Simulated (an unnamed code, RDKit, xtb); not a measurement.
# GaSi2H4O: from the formula to a structure

Only the formula GaSi2H4O is given (odd number of electrons). Aim: find the structure of lowest free energy at 298.15 K, then its properties.

Plan: many cheap relaxations first (GFN2-xTB), then density-functional screening, relaxation at PBE0-D3(BJ)/pcseg-1, vibrations and a final energy. The numbers are computed, not measured.

12 further runs of the same task are left out: 2 for a known fault of the program, 4 that didn't finish, 6 set aside as unsound or not needed.

## Step 1: Candidates

A program enumerates the bonding patterns with one Lewis structure each (two rings at most, one unusual centre or charged pair), with their diastereomers. O–O, O–halogen and N–halogen bonds and N–N–N chains are not drawn. 

c054 [O][Ga]1[SiH2][SiH2]1; c110 [SiH3][Ga]1[O][SiH]1; c115 [SiH2]=[SiH][O][GaH]; c158 [OH][GaH][SiH]=[SiH]; c181 [SiH]=[SiH][O][GaH2]; c188 [SiH3][Si@@H]1[O][Ga]1; c260 [GaH2][Si]1O[SiH2]1; c319 O/[Si]=[SiH]/[GaH2]; c359 O=[SiH][SiH][GaH2]; c389 O[Si@@H]1[SiH][GaH]1; c487 [O][GaH][SiH]=[SiH2]; c513 [O]1[SiH2][SiH2][Ga]1; c519 O=[SiH][SiH2][GaH]; c545 [O]1[SiH][SiH2][GaH]1; c546 [SiH2][Ga]1[O][SiH2]1; c557 O=[Si][GaH][SiH3]; c561 O/[SiH]=[SiH]/[GaH]; c577 O[Si@@H]1[SiH2][Ga]1; c613 [O]1[SiH2][SiH][GaH]1; c624 [SiH2]=[Si][O][GaH2]; c651 O[Si](=[SiH2])[GaH]; c656 O[Si]1[SiH2][GaH]1; c666 [GaH2][Si@@H]1O[SiH]1; c694 O/[SiH]=[Si]\[GaH2]; c703 O[Si](=[SiH])[GaH2]; c714 [OH][Ga][SiH]=[SiH2]; c732 O=[SiH][GaH][SiH2]; c744 O=[Si][SiH2][GaH2]; c747 [O][Si@@H]1[SiH2][GaH]1; c773 [SiH2][Si@@H]1[O][GaH]1; c784 [OH][GaH][Si]=[SiH2]; c816 O/[Si]=[SiH]\[GaH2]; c819 O1[SiH2][Ga][SiH2]1; c854 [GaH][Si@@H]1O[SiH2]1; c860 O1[SiH][GaH][SiH2]1; c871 [OH][Ga]1[SiH][SiH2]1; c887 O=[Si]([SiH3])[GaH]; c888 O=[Si]([SiH2])[GaH2]; c903 O/[SiH]=[Si]/[GaH2]; c918 [SiH3][Si]1[O][GaH]1; and 1 more.

Candidates are built by distance geometry, with a force field where one applies, in up to four conformers (letters a to d). 10 starts with atoms placed at random are added, to find patterns that the rules miss.

## Step 2: Cheap relaxation of all starts

All 101 starts are relaxed the same way. One of them, c626 (atoms placed at random), in full:

Contents of start.xyz:

```xyz
8
c626
Ga    -1.816260    -0.979180    -1.280740
O     -0.718540    -0.096020     1.717070
Si    -0.303550    -0.602160     0.232470
Si    -1.896660     1.016720     0.801580
H     -0.262240    -0.856970     1.961520
H     -0.324460     1.474630     1.301950
H      1.581950    -1.097920     0.670570
H      0.866450     0.433570    -0.827820
```

Command:

```bash
$ xtb start.xyz --gfn 2 --opt --uhf 1
```

The program printed, shortened:

```text
* xtb version 6.7.1
[...]
          :  # basis functions                  38          :
[...]
          :  # electrons                        21          :
[...]
          :  Hamiltonian                  GFN2-xTB          :
[...]
          :  net charge                          0          :
          :  unpaired electrons                  1          :
[...]
   *** convergence criteria satisfied after 15 iterations ***
[...]
   *** GEOMETRY OPTIMIZATION CONVERGED AFTER 74 ITERATIONS ***
[...]
   *** convergence criteria satisfied after 3 iterations ***
[...]
         ::                     SUMMARY                     ::
         :::::::::::::::::::::::::::::::::::::::::::::::::::::
         :: total energy             -10.766773478457 Eh    ::
         :: gradient norm              0.000615026695 Eh/a0 ::
         :: HOMO-LUMO gap              1.590903115006 eV    ::
         ::.................................................::
         :: SCC energy               -10.817689112483 Eh    ::
         :: -> isotropic ES            0.038543048957 Eh    ::
         :: -> anisotropic ES         -0.003796927978 Eh    ::
         :: -> anisotropic XC         -0.018507495868 Eh    ::
         :: -> dispersion             -0.006614433210 Eh    ::
         :: repulsion energy           0.050915634026 Eh    ::
         :: add. restraining           0.000000000000 Eh    ::
         :: total charge               0.000000000000 e     ::
         :::::::::::::::::::::::::::::::::::::::::::::::::::::
[...]
        11        1.0000           -0.2382049              -6.4819 (HOMO)
        12                         -0.1797403              -4.8910 (LUMO)
[...]
     #   Z          covCN         q      C6AA      α(0)
     1  31          1.320     0.166   270.379    40.090
     2   8          2.097    -0.550    23.939     6.608
     3  14          3.570     0.383   101.557    19.385
     4  14          2.598     0.154   191.406    30.368
     5   1          0.807     0.259     0.857     1.454
     6   1          0.902    -0.150     7.688     4.338
     7   1          0.911    -0.131     6.802     4.080
     8   1          0.911    -0.131     6.806     4.081
[...]
     #   Z sym  total        # sym  WBO       # sym  WBO       # sym  WBO
 ---------------------------------------------------------------------------
     1  31      1.521 --     4      0.746     2      0.566     3      0.121
     2   8      2.124 --     5      0.917     3      0.607     1      0.566
     3  14      3.679 --     4      1.159     7      0.885     8      0.885
                             2      0.607     1      0.121
     4  14      2.869 --     3      1.159     6      0.885     1      0.746
     5   1      0.933 --     2      0.917
     6   1      0.978 --     4      0.885
     7   1      0.983 --     3      0.885
     8   1      0.983 --     3      0.885
 ---------------------------------------------------------------------------
[...]
molecular dipole:
                 x           y           z       tot (Debye)
 q only:       -0.803      -0.113       0.192
   full:       -0.565      -1.296       0.769       4.090
molecular quadrupole (traceless):
[...]
          | TOTAL ENERGY              -10.766773478457 Eh   |
          | GRADIENT NORM               0.000615026695 Eh/α |
          | HOMO-LUMO GAP               1.590903115006 eV   |
           -------------------------------------------------
[...]
```

## Step 3: The minima found

74 of the 101 relaxations converged; 35 ended on a minimum already found. 39 distinct structures remain, the lowest 22 here:

```csv
label,start,SMILES after,spin,energy (kcal/mol),note
c773a,drawn,[SiH3][SiH][O][Ga],doublet,0.0,bonds changed
c513a,drawn,[SiH2][SiH2][O][Ga],doublet,0.1,bonds changed
c860b,drawn and random,[SiH3][O]1[SiH][Ga]<-1,doublet,0.2,bonds changed
c546c,drawn,[SiH3][O]1[SiH][Ga]<-1,doublet,0.2,bonds changed
c188a,drawn,[SiH3][SiH][O][Ga],doublet,0.7,bonds changed
c918b,drawn,[SiH4].[Si][O][Ga],doublet,13.0,fell apart
c546b,drawn,[Ga]<-[O]1[SiH2][SiH2]1,doublet,14.4,bonds changed
c669,random,[SiH2][O]1[SiH2][Ga]<-1,doublet,19.5,
c819a,drawn,O1[SiH2][Ga][SiH2]1,doublet,21.4,
c487a,drawn,[O]1[SiH2][SiH][GaH]1,doublet,27.9,bonds changed
c330,random and drawn,[SiH2][GaH2]1[O][Si]1 ‡,doublet,32.8,
c624b,drawn,[H][H].[SiH2][Si][O][Ga],doublet,33.9,fell apart
c888b,drawn,[H][H].[SiH2][Si][O][Ga],doublet,34.5,fell apart
c260a,drawn,[H][H].[Si][SiH2][O][Ga],doublet,37.1,fell apart
c260c,drawn,[H][H].[Si][SiH2][O][Ga],doublet,37.3,fell apart
c181c,drawn,[H][H].[SiH][SiH][O][Ga],doublet,37.4,fell apart
c532,random,[SiH][O]1[SiH3]->[Ga]<-1,doublet,37.9,
c626,random,[OH]1[SiH2][SiH][Ga]<-1,doublet,39.3,
c784b,drawn,[OH][Ga][Si][SiH3],doublet,39.4,bonds changed
c519c,drawn,[H].[O][SiH][SiH2][Ga] ‡,doublet,42.7,loosely bound
c389a,drawn,[OH][Ga][SiH]=[SiH2],doublet,44.2,bonds changed
c203,random and drawn,[OH][Ga][SiH]=[SiH2],doublet,44.2,
```

‡ marks the bonded skeleton alone, with all bonds drawn single: no Lewis structure was assigned that passes a check against the bond lengths.

GFN2-xTB has no spin polarisation, so it can't rank spin states and is rough for open shells.

## Step 4: Second filter: single points

A choice of the minima (the low ones first, few conformers of a pattern, up to a cap) and the lowest that fell apart get a single point at r2SCAN-D4/def2-SVP on the tight-binding geometry, and one at HF/STO-3G for comparison. The first, c773a:

Contents of input.yaml:

```yaml
crystal:
  periodic: [false, false, false]
  atoms:
    - {symbol: Ga, position_ang: [1.300392, -1.686374, -1.232869]}
    - {symbol: O, position_ang: [1.013013, -0.724173, 0.254403]}
    - {symbol: Si, position_ang: [-0.495184, 2.060402, 0.983040]}
    - {symbol: Si, position_ang: [0.708387, 0.213710, 1.559121]}
    - {symbol: H, position_ang: [-0.064646, 3.011821, -0.060793]}
    - {symbol: H, position_ang: [-0.628821, 2.869073, 2.201209]}
    - {symbol: H, position_ang: [2.043287, 0.379973, 2.180650]}
    - {symbol: H, position_ang: [-1.850989, 1.668997, 0.565736]}
basis:
  gaussian:
    orbitals: def2-SVP
magnetization:
  spin_polarized: true
  initial_magnetization: 1
hamiltonian:
  xc: {name: r2SCAN}
  dispersion: d4
scf:
  lower_state_search: "off"
```

Command:

```bash
$ dft run input.yaml --threads 2 --pin off --max-ram 4350MiB --events-out events.jsonl --progress --plain --runs-dir runs
```

The program printed, shortened:

```text
Warning: RAYON_NUM_THREADS=2 ignored (pool sized by the plan → 2); use --threads N
Functional definition: r2SCAN
  name "r2SCAN"
[...]
1122 factors; their error is unknown
[...]
mean field -70229.90271147 eV, -2580.9013211086 hartree, gradient 8.1e-6 eV, S^2 0.754346; 0 other end points of the search recorded, 0 dependent functions left out
reference -70229.90272659 eV, -2580.9013216645 hartree; 36, 35 occupied and 66, 67 virtual orbitals, 1122 factors
Total energy: -70229.95704620 eV, -2580.9033178731 hartree
Checks for a lower state left out: stability, starts, cluster_reference, orbital_swaps, neighbouring_geometries, increment
```

It took 3.6 s on 2 threads of Arm Neoverse V2, shared host.

Relative energies in kcal/mol, each column from its lowest structure that stays in one piece:

```csv
label,SMILES,spin,GFN2-xTB,HF/STO-3G,r2SCAN-D4/def2-SVP
c513a,[SiH2][SiH2][O][Ga],doublet,0.1,6.5,0.0
c773a,[SiH3][SiH][O][Ga],doublet,0.0,1.2,0.2
c188a,[SiH3][SiH][O][Ga],doublet,0.7,0.0,1.0
c819a,O1[SiH2][Ga][SiH2]1,doublet,21.4,1.4,15.2
c546c,[SiH3][O]1[SiH][Ga]<-1,doublet,0.2,27.2,15.3
c860b,[SiH3][O]1[SiH][Ga]<-1,doublet,0.2,27.3,15.4
c487a,[O]1[SiH2][SiH][GaH]1,doublet,27.9,33.7,19.0
c626,[OH]1[SiH2][SiH][Ga]<-1,doublet,39.3,17.3,20.8
c669,[SiH2][O]1[SiH2][Ga]<-1,doublet,19.5,23.8,23.8
c546b,[Ga]<-[O]1[SiH2][SiH2]1,doublet,14.4,45.3,29.3
c918b,[SiH4].[Si][O][Ga],doublet,13.0,32.4,30.4
c784b,[OH][Ga][Si][SiH3],doublet,39.4,54.6,37.5
c330,[SiH2][GaH2]1[O][Si]1 ‡,doublet,32.8,59.7,48.8
c532,[SiH][O]1[SiH3]->[Ga]<-1,doublet,37.9,68.5,64.0
```

‡ marks the bonded skeleton alone, with all bonds drawn single: no Lewis structure was assigned that passes a check against the bond lengths.

## Step 5: Relaxing the best candidates

6 candidates are relaxed at PBE0-D3(BJ)/pcseg-1 (chosen among the lowest in one piece). The first, c513a:

Contents of input.yaml:

```yaml
crystal:
  periodic: [false, false, false]
  atoms:
    - {symbol: Ga, position_ang: [-0.085105, -3.065727, 1.440167]}
    - {symbol: O, position_ang: [-0.101222, -1.559317, 0.476880]}
    - {symbol: Si, position_ang: [-0.133809, -0.156272, -0.361550]}
    - {symbol: Si, position_ang: [-0.793846, 1.429739, 1.125963]}
    - {symbol: H, position_ang: [1.237368, 0.095467, -0.845713]}
    - {symbol: H, position_ang: [-0.973045, -0.437616, -1.544673]}
    - {symbol: H, position_ang: [-1.120594, 2.767170, 0.609065]}
    - {symbol: H, position_ang: [-1.860721, 1.158807, 2.106575]}
basis:
  gaussian:
    orbitals: pcseg-1.json
magnetization:
  spin_polarized: true
  initial_magnetization: 1
hamiltonian:
  xc: pbe0
  dispersion: d3bj
relax:
  f_tol: 0.003
```

The basis set pcseg-1 is read from a file made from the Basis Set Exchange's data (not shown).

Command:

```bash
$ dft run input.yaml --threads 2 --pin off --max-ram 4350MiB --events-out events.jsonl --progress --plain --runs-dir runs
```

The program printed, shortened:

```text
Warning: RAYON_NUM_THREADS=2 ignored (pool sized by the plan → 2); use --threads N
[...]
Functional definition: PBE0
  name "PBE0"
[...]
975 factors; integrals over basis functions are off by at most 2.0e-4 eV
[...]
mean field -70222.98619575 eV, -2580.6471438442 hartree, gradient 5.4e-5 eV, S^2 0.753640; 0 other end points of the search recorded, 0 dependent functions left out
[...]
reference -70222.98623177 eV, -2580.6471451680 hartree; 36, 35 occupied and 61, 62 virtual orbitals, 975 factors
relax step   1: F+E_penalty+E_count = -70223.18865860 eV  Δ(F+E_penalty+E_count) = +0.000e0 eV  max|allowed force component| = 7.895e-1 eV/Å  Δτ_max = 0.0000 Å  (29 SCF iters, accepted)
[...]
relax step   5: F+E_penalty+E_count = -70223.36096655 eV  Δ(F+E_penalty+E_count) = -6.035e-4 eV  max|allowed force component| = 6.070e-2 eV/Å  Δτ_max = 0.1236 Å  (33 SCF iters, accepted)
[...]
reference -70223.17038761 eV, -2580.6539127701 hartree; 36, 35 occupied and 61, 62 virtual orbitals, 975 factors
Total energy: -70223.36619197 eV, -2580.6611084475 hartree
Atom 0 at     0.139220    -3.230247     1.447292 Å, force    -0.000145     0.001336    -0.000961 eV/Å
Atom 1 at    -0.036890    -1.666009     0.502240 Å, force     0.000274    -0.002517     0.001726 eV/Å
Atom 2 at    -0.164134    -0.226588    -0.295383 Å, force     0.000080     0.001263    -0.000712 eV/Å
Atom 3 at    -0.830594     1.452700     1.187172 Å, force     0.000050    -0.000246    -0.000140 eV/Å
Atom 4 at     1.147036     0.184287    -0.888238 Å, force    -0.000020    -0.000038    -0.000043 eV/Å
Atom 5 at    -1.145651    -0.352865    -1.420746 Å, force    -0.000081    -0.000035     0.000020 eV/Å
Atom 6 at    -0.784494     2.840296     0.626877 Å, force     0.000048     0.000156     0.000017 eV/Å
Atom 7 at    -2.155467     1.230678     1.847500 Å, force    -0.000205     0.000082     0.000094 eV/Å
Dipole moment:     0.060844    -0.343712     0.101242 e Å
```

It took 68 s on 2 threads of Arm Neoverse V2, shared host.

Energy change by step (eV): 0.0000, -0.1400, -0.1659, -0.1717, -0.1723, -0.1708, -0.1758, -0.1764, -0.1768, -0.1772, -0.1773, -0.1774, -0.1774, -0.1774, -0.1775, -0.1775, -0.1775, -0.1775, -0.1775.

After the run. Bond lengths: Ga1–O2 1.836 Å, O2–Si3 1.651 Å, Si3–Si4 2.337 Å, Si3–H5 1.496 Å, Si3–H6 1.499 Å, Si4–H7 1.497 Å, Si4–H8 1.497 Å. Angles: Ga1–O2–Si3 177.6°, O2–Si3–Si4 110.0°, O2–Si3–H5 111.3°, O2–Si3–H6 109.9°, Si4–Si3–H5 107.7°, Si4–Si3–H6 110.5°, Si3–Si4–H7 114.8°, Si3–Si4–H8 115.2°, H5–Si3–H6 107.4°, H7–Si4–H8 109.3°.

## Step 6: Ranking at PBE0-D3(BJ)/pcseg-1

```csv
label,spin,r2SCAN-D4/def2-SVP (kcal/mol),"PBE0-D3(BJ)/pcseg-1, relaxed (kcal/mol)",time,note
c513a,doublet,0.0,0.0,68 s,
c188a,doublet,1.0,0.2,100 s,same minimum as c773a
c773a,doublet,0.2,0.2,48 s,
c819a,doublet,15.2,3.5,71 s,
c860b,doublet,15.4,9.0,3.3 min,same minimum as c546c
c546c,doublet,15.3,9.0,3.5 min,rearranged to [SiH3]O[SiH][Ga]
```

c513a: Bond lengths: Ga1–O2 1.836 Å, O2–Si3 1.651 Å, Si3–Si4 2.337 Å, Si3–H5 1.496 Å, Si3–H6 1.499 Å, Si4–H7 1.497 Å, Si4–H8 1.497 Å. Angles: Ga1–O2–Si3 177.6°, O2–Si3–Si4 110.0°, O2–Si3–H5 111.3°, O2–Si3–H6 109.9°, Si4–Si3–H5 107.7°, Si4–Si3–H6 110.5°, Si3–Si4–H7 114.8°, Si3–Si4–H8 115.2°, H5–Si3–H6 107.4°, H7–Si4–H8 109.3°.

c188a: Bond lengths: Ga1–O2 1.841 Å, O2–Si4 1.655 Å, Si3–Si4 2.343 Å, Si3–H5 1.495 Å, Si3–H6 1.499 Å, Si3–H7 1.496 Å, Si4–H8 1.504 Å. Angles: Ga1–O2–Si4 177.4°, O2–Si4–Si3 111.6°, O2–Si4–H8 110.1°, Si3–Si4–H8 111.3°, Si4–Si3–H5 109.8°, Si4–Si3–H6 113.3°, Si4–Si3–H7 109.2°, H5–Si3–H6 107.7°, H5–Si3–H7 108.4°, H6–Si3–H7 108.2°.

c773a: Bond lengths: Ga1–O2 1.841 Å, O2–Si4 1.655 Å, Si3–Si4 2.343 Å, Si3–H5 1.499 Å, Si3–H6 1.496 Å, Si4–H7 1.504 Å, Si3–H8 1.495 Å. Angles: Ga1–O2–Si4 177.6°, O2–Si4–Si3 111.5°, O2–Si4–H7 110.1°, Si3–Si4–H7 111.3°, Si4–Si3–H5 113.3°, Si4–Si3–H6 109.3°, Si4–Si3–H8 109.8°, H5–Si3–H6 108.2°, H5–Si3–H8 107.7°, H6–Si3–H8 108.4°.

c819a: Bond lengths: Ga1–Si3 2.513 Å, O2–Si3 1.700 Å, Ga1–Si4 2.513 Å, O2–Si4 1.700 Å, Si3–H5 1.495 Å, Si3–H6 1.495 Å, Si4–H7 1.495 Å, Si4–H8 1.495 Å. Some angles: Ga1–Si3–O2 85.5°, Si3–Ga1–Si4 70.9°, Si3–O2–Si4 118.1°, Ga1–Si4–O2 85.5°, Ga1–Si3–H5 120.4°, Ga1–Si3–H6 120.4°, O2–Si3–H5 109.8°, O2–Si3–H6 109.8°, Ga1–Si4–H7 120.4°, Ga1–Si4–H8 120.4°.

## Step 7: Vibrations and thermal terms

The lowest few in one piece go on as finalists (c546c drops out). Harmonic vibrations at PBE0-D3(BJ)/pcseg-1 test each finalist and give the zero-point energy and the thermal terms. The first, c513a:

Contents of input.yaml:

```yaml
crystal:
  periodic: [false, false, false]
  atoms:
    - {symbol: Ga, position_ang: [0.139220, -3.230247, 1.447292]}
    - {symbol: O, position_ang: [-0.036890, -1.666009, 0.502240]}
    - {symbol: Si, position_ang: [-0.164134, -0.226588, -0.295383]}
    - {symbol: Si, position_ang: [-0.830594, 1.452700, 1.187172]}
    - {symbol: H, position_ang: [1.147036, 0.184287, -0.888238]}
    - {symbol: H, position_ang: [-1.145651, -0.352865, -1.420746]}
    - {symbol: H, position_ang: [-0.784494, 2.840296, 0.626877]}
    - {symbol: H, position_ang: [-2.155467, 1.230678, 1.847500]}
basis:
  gaussian:
    orbitals: pcseg-1.json
phonons: {}
scf:
  lower_state_search: off
magnetization:
  spin_polarized: true
  initial_magnetization: 1
hamiltonian:
  xc: {name: PBE0}
  dispersion: d3bj
```

The basis set pcseg-1 is read from a file made from the Basis Set Exchange's data (not shown).

Command:

```bash
$ dft run input.yaml --threads 2 --pin off --max-ram 4350MiB --events-out events.jsonl --progress --plain --runs-dir runs
```

The program printed, shortened:

```text
Warning: RAYON_NUM_THREADS=2 ignored (pool sized by the plan → 2); use --threads N
[... 2 set-up lines as earlier in the session ...]
[...]
975 factors; integrals over basis functions are off by at most 2.1e-4 eV
[...]
mean field -70223.17035260 eV, -2580.6539114836 hartree, gradient 2.3e-6 eV, S^2 0.753447; 0 other end points of the search recorded, 0 dependent functions left out
[...]
reference -70223.17038891 eV, -2580.6539128179 hartree; 36, 35 occupied and 61, 62 virtual orbitals, 975 factors
[...]
975 factors; integrals over basis functions are off by at most 2.1e-4 eV
mean field -70223.17036341 eV, -2580.6539118809 hartree, gradient 6.8e-7 eV, S^2 0.753447; 0 other end points of the search recorded, 0 dependent functions left out
[...]
reference -70223.17039972 eV, -2580.6539132153 hartree; 36, 35 occupied and 61, 62 virtual orbitals, 975 factors
[...]
975 factors; integrals over basis functions are off by at most 2.1e-4 eV
[...]
Atom 1 at    -0.036890    -1.666009     0.502240 Å, force     0.000288    -0.002515     0.001727 eV/Å
Atom 2 at    -0.164134    -0.226588    -0.295383 Å, force     0.000052     0.001262    -0.000713 eV/Å
Atom 3 at    -0.830594     1.452700     1.187172 Å, force     0.000059    -0.000249    -0.000143 eV/Å
Atom 4 at     1.147036     0.184287    -0.888238 Å, force    -0.000004    -0.000041    -0.000045 eV/Å
Atom 5 at    -1.145651    -0.352865    -1.420746 Å, force    -0.000078    -0.000036     0.000020 eV/Å
Atom 6 at    -0.784494     2.840296     0.626877 Å, force     0.000047     0.000162     0.000014 eV/Å
Atom 7 at    -2.155467     1.230678     1.847500 Å, force    -0.000213     0.000077     0.000103 eV/Å
Dipole moment:     0.060844    -0.343713     0.101242 e Å
Vibrations: 29.77 47.46 103.13 174.96 361.78 385.50 447.80 496.88 589.09 733.42 854.37 912.94 957.90 993.44 2201.40 2210.16 2218.91 2233.38 cm⁻¹, zero-point energy 0.988916 eV
Checks for a lower state left out: stability, starts, cluster_reference, orbital_swaps, neighbouring_geometries, increment
```

Run time: 99 s. Hardware: 2 threads of Arm Neoverse V2, shared host.

## Step 8: Thermal terms of the finalists

At 298.15 K and 1 atm, ideal gas, rigid rotor and harmonic oscillator:

```csv
label,SMILES,spin,point group,lowest mode (cm⁻¹),zero-point (kcal/mol),G − E (kcal/mol)
c513a,[SiH2][SiH2][O][Ga],doublet,C1,30,22.8,0.2
c773a,[SiH3][SiH][O][Ga],doublet,C1,33,22.9,0.5
c819a,O1[SiH2][Ga][SiH2]1,doublet,C2v,36,23.9,3.8
```

Chiral structures get −RT ln 2 for their mirror image.

## Step 9: The final energy

Single points at CCSD(T)/def2-SVP + MP2/def2-TZVPP - MP2/def2-SVP on the refined geometries decide the order.

c513a, CCSD(T)/def2-SVP:

Contents of input.yaml:

```yaml
basis:
  gaussian:
    orbitals: def2-SVP
crystal:
  periodic: [false, false, false]
  atoms:
    - symbol: Ga
      position_ang: [0.139220, -3.230247, 1.447292]
    - symbol: O
      position_ang: [-0.036890, -1.666009, 0.502240]
    - symbol: Si
      position_ang: [-0.164134, -0.226588, -0.295383]
    - symbol: Si
      position_ang: [-0.830594, 1.452700, 1.187172]
    - symbol: H
      position_ang: [1.147036, 0.184287, -0.888238]
    - symbol: H
      position_ang: [-1.145651, -0.352865, -1.420746]
    - symbol: H
      position_ang: [-0.784494, 2.840296, 0.626877]
    - symbol: H
      position_ang: [-2.155467, 1.230678, 1.847500]
scf:
  omitted_lower_state_checks: [cluster_reference]
magnetization:
  spin_polarized: true
  initial_magnetization: 1
correlation:
  method: ccsd_t
  frozen_orbitals: {O: 1, Si: 5, Ga: 9, H: 0}
```

Command:

```bash
$ dft run input.yaml --threads 2 --pin off --max-ram 4350MiB --events-out events.jsonl --progress --plain --runs-dir runs
```

The program printed, shortened:

```text
Warning: RAYON_NUM_THREADS=2 ignored (pool sized by the plan → 2); use --threads N
Functional definition: HF
  name "HF"
[...]
987 factors; integrals over basis functions are off by at most 1.1e-3 eV
[...]
mean field -70147.11481280 eV, -2577.8589219481 hartree, gradient 1.6e-6 eV, S^2 0.758202; 4 other end points of the search recorded, 0 dependent functions left out
20 core orbitals not correlated: weight in the atoms' cores, before any rotation towards them, 1.000 or more for the frozen orbitals, at most 0.000 for the correlated occupied ones
reference -70147.11481280 eV, -2577.8589219481 hartree; 16, 15 occupied and 66, 67 virtual orbitals, 987 factors
second order -15.02998119 eV of doubles, -0.00000000 eV of singles
cycle   1  -15.21388679 eV  change   -1.8e-1 eV  update   1.3e-1
[...]
cycle  11  -15.99267716 eV  change   -1.5e-5 eV  update   2.4e-5
perturbative correction -0.48730926 eV, -0.0179082851 hartree
Total energy: -70163.59479922 eV, -2578.4645502786 hartree
Checks for a lower state left out: cluster_reference
```

Wall time 21 s (2 threads of Arm Neoverse V2, shared host); peak memory 0.74 GiB.

(Continued in part 2 of 2.)
